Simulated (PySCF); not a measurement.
**doublet [B2O2]− at 6 levels**

We compute a comparison of 6 runs (UB3LYP/6-31G*, U-wB97X/aug-cc-pVDZ, UBHLYP/aug-cc-pVDZ, UM06-2X/aug-cc-pVDZ, UTPSS/aug-cc-pVDZ, USCS-MP2/aug-cc-pVDZ) of doublet [B2O2]−. Input form: a Python script.

The calculation is run with PySCF 2.14.0.

4 further runs of the same task are left out: 4 set aside as unsound or not needed. Runs told in other sessions of the task aren't counted.

## Step 1: Starting point

[B2O2]− has 4 atoms, charge -1, and is taken as a doublet. As SMILES of the parent species, `O=BB=O`. The shape is that of a GFN2-xTB optimisation. That shape belongs to the parent species and isn't relaxed for this state.

Bond lengths: O1–B2 1.188 Å, B2–B3 1.619 Å, B3–O4 1.188 Å. Angles: O1–B2–B3 179.4°, B2–B3–O4 179.6°.

## Step 2: A single-point energy at UB3LYP/6-31G(d) (spherical functions) (run 1)

File input.py:

```python
from pyscf import gto, dft

mol = gto.M(
    atom='''
O   -0.733460   0.451810   1.802120
B   -0.300580   0.189000   0.727450
B    0.295060  -0.182970  -0.731290
O    0.738970  -0.457840  -1.798280
''',
    verbose=3,
    max_memory=1860,
    charge=-1,
    basis='6-31g*',
    spin=1,
)

mf = dft.UKS(mol, xc='b3lyp')
mf.conv_tol = 1e-10
mf.grids.level = 5
mf.kernel()
if not mf.converged:
    mf = mf.newton().run(mf.mo_coeff, mf.mo_occ)

etot = mf.e_tot
print('Final energy', etot)
```

Command:

```console
$ OMP_NUM_THREADS=1 python input.py
```

Output:

```text
converged SCF energy = -200.213636341649  <S^2> = 0.75136811  2S+1 = 2.0013676
Final energy -200.21363634164942
```

Wall time 6.6 s (1 thread of AMD EPYC 9R45 (Zen 5), shared host); peak memory 0.3 GiB.

## Step 3: A single-point energy at U-wB97X/aug-cc-pVDZ (run 2)

File run.py:

```python
from pyscf import gto, dft

mol = gto.M(
    atom='''
O   -0.733460   0.451810   1.802120
B   -0.300580   0.189000   0.727450
B    0.295060  -0.182970  -0.731290
O    0.738970  -0.457840  -1.798280
''',
    verbose=3,
    charge=-1,
    basis='aug-cc-pvdz',
    spin=1,
    max_memory=1860,
)

ks = dft.UKS(mol)
ks.xc = 'wb97x'
ks.grids.level = 5
ks.conv_tol = 1e-10
ks.kernel()
if not ks.converged:
    ks = ks.newton().run(ks.mo_coeff, ks.mo_occ)

etot = ks.e_tot
print('E(%s) = %.9f' % ('WB97X', etot))
```

Command:

```console
$ OMP_NUM_THREADS=1 python run.py
```

Output:

```text
WARN: HOMO -0.07133757287621 >= LUMO -0.0713375728762107

converged SCF energy = -200.20761588967  <S^2> = 0.7533984  2S+1 = 2.0033955
E(WB97X) = -200.207615890
```

Run time: 17 s. Hardware: 1 thread of AMD EPYC 9R45 (Zen 5), shared host; peak memory 0.47 GiB.

Run 3 isn't shown in full; the table further down has it.

## Step 4: A single-point energy at UM06-2X/aug-cc-pVDZ (run 4)

File calc.py:

```python
from pyscf import gto, dft

mol = gto.Mole()
mol.atom = '''
O       -0.733460       0.451810       1.802120
B       -0.300580       0.189000       0.727450
B        0.295060      -0.182970      -0.731290
O        0.738970      -0.457840      -1.798280
'''
mol.max_memory = 1860
mol.basis = 'aug-cc-pvdz'
mol.spin = 1
mol.charge = -1
mol.verbose = 3
mol.build()

ks = dft.UKS(mol)
ks.xc = 'm06-2x'
ks.conv_tol = 1e-10
ks.grids.level = 5
ks.kernel()
if not ks.converged:
    ks = ks.newton().run(ks.mo_coeff, ks.mo_occ)

e_final = ks.e_tot
print(f'total energy: {e_final:.8f} hartree')
```

Command:

```console
$ OMP_NUM_THREADS=1 python calc.py
```

Output:

```text
WARN: HOMO -0.0969105729061434 >= LUMO -0.0969105729061438

converged SCF energy = -200.198706777216  <S^2> = 0.75357422  2S+1 = 2.003571
total energy: -200.19870678 hartree
```

It took 21 s on 1 thread of AMD EPYC 9R45 (Zen 5), shared host; peak memory 0.51 GiB.

Run 5 isn't shown in full; the table further down has it.

## Step 5: A single-point energy at USCS-MP2/aug-cc-pVDZ (run 6)

File run.py:

```python
from pyscf import gto, mp

mol = gto.M(
    atom='''
O   -0.733460   0.451810   1.802120
B   -0.300580   0.189000   0.727450
B    0.295060  -0.182970  -0.731290
O    0.738970  -0.457840  -1.798280
''',
    max_memory=1860,
    charge=-1,
    verbose=3,
    spin=1,
    basis='aug-cc-pvdz',
)

hf = mol.UHF()
hf.conv_tol = 1e-10
hf.kernel()
if not hf.converged:
    hf = hf.newton().run(hf.mo_coeff, hf.mo_occ)

pt = mp.MP2(hf, frozen=4).run()
e_tot = hf.e_tot + 1.2 * pt.e_corr_os + pt.e_corr_ss / 3
print('Final energy', e_tot)
```

Command:

```console
$ OMP_NUM_THREADS=1 python run.py
```

Output:

```text
converged SCF energy = -199.198184115075  <S^2> = 0.7607178  2S+1 = 2.0106892
E(UMP2) = -199.736013736148  E_corr = -0.537829621073107
E(SCS-UMP2) = -199.715450269927  E_corr = -0.517266154852434
Final energy -199.71545026992743
```

Wall time 2.3 s (1 thread of AMD EPYC 9R45 (Zen 5), shared host); peak memory 0.22 GiB.

## Step 6: All runs side by side

```csv
run,level,integration grid,frozen core orbitals,energy (Eh),HOMO energy (eV),LUMO energy (eV),⟨S²⟩,wall time
1,UB3LYP/6-31G* (spherical functions),5,–,-200.213636,3.31,5.08,0.751,6.6 s
2,U-wB97X/aug-cc-pVDZ,5,–,-200.207616,-0.10,3.95,0.753,17 s
3,UBHLYP/aug-cc-pVDZ,5,–,-200.169619,0.98,3.42,0.755,12 s
4,UM06-2X/aug-cc-pVDZ,5,–,-200.198707,1.05,3.18,0.754,21 s
5,UTPSS/aug-cc-pVDZ,5,–,-200.296816,2.32,2.69,0.752,17 s
6,USCS-MP2/aug-cc-pVDZ,–,4,-199.715450,-0.32,3.86,0.761,2.3 s
```

## Step 7: Summary of results

```
                                                         quantity          value
                                              run 6: total energy  -199.71545 Eh
run 6: HOMO energy (Hartree–Fock orbitals) (highest over α and β)       -0.32 eV
 run 6: LUMO energy (Hartree–Fock orbitals) (lowest over α and β)        3.86 eV
               run 6: correlation energy (4 core orbitals frozen)     -517.3 mEh
                         run 6: ⟨S²⟩ of the reference determinant          0.761
```

Totals of different functionals can't be ranked against each other. In runs 1, 3, 4, 5 the HOMO lies above zero, from self-interaction, a short basis or an electron that isn't bound. All runs together took 76 s, the longest 21 s.
